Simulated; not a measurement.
# Sr2SnO4: the cost of one run

Program: an electronic-structure code. Level of theory: DFT PBE, scalar-relativistic, plane waves, PAW. These are calculated values, not measurements.

## Step 1: The structure to begin with

It takes space group P6/mmm (No. 191, hexagonal). The conventional cell has a = 6.133 Å, b = 6.133 Å, c = 4.410 Å, α = 90.00°, β = 90.00°, γ = 120.00°. Sr (site symmetry -6m2) is surrounded by 3 O at 1.77 Å. Around Sn (site symmetry 6/mmm) lie 2 O at 2.20 Å. O (site symmetry mmm) is surrounded by 2 Sr at 1.77 Å. O (site symmetry 6/mmm) is surrounded by 2 Sn at 2.20 Å.

Structure file:

```
Sr Sn O
1.0
     6.13301    0.00000    0.00000
    -3.06650    5.31134    0.00000
     0.00000    0.00000    4.40986
Sr Sn O
2 1 4
Cartesian
  0.0000 3.5409 2.2049
  3.0665 1.7704 2.2049
  0.0000 0.0000 0.0000
  3.0665 0.0000 2.2049
  -1.5333 2.6557 2.2049
  1.5333 2.6557 2.2049
  0.0000 0.0000 2.2049
```

Recipe of the guess: random cell by space group and Wyckoff sites (P6/mmm, No. 191). Its size is a rough estimate.

## Step 2: Probe: one point on a coarse mesh

Contents of input.yaml:

```yaml
crystal:
  lattice:
    - [6.13300739, 0.0, 0.0]
    - [-3.06650369, 5.3113402, 0.0]
    - [0.0, 0.0, 4.4098562]
  atoms:
    - { symbol: Sr, position: [0.33333333, 0.66666667, 0.5] }
    - { symbol: Sr, position: [0.66666667, 0.33333333, 0.5] }
    - { symbol: Sn, position: [0.0, 0.0, 0.0] }
    - { symbol: O, position: [0.5, 0.0, 0.5] }
    - { symbol: O, position: [0.0, 0.5, 0.5] }
    - { symbol: O, position: [0.5, 0.5, 0.5] }
    - { symbol: O, position: [0.0, 0.0, 0.5] }
basis:
  ecutwfc: 420
kpoints:
  mp_grid: { grid: [3, 3, 4] }
hamiltonian:
  xc: pbe
scf:
  occupations: { method: gaussian, width: 0.1 }
  lower_state_search: "off"
output:
  forces: true
  stress: true
  eigenvalues: true
```

Launch:

```bash
> dft run input.yaml --threads 1 --pin off --max-ram 2560MiB --backend cpu --events-out ev --progress --plain --runs-dir out
```

**Question.** How long does this run take on 1 thread of Intel Xeon at 2.70GHz, shared host, and how much memory does it need?

About 4.2 s, with a peak of 0.42 GiB.
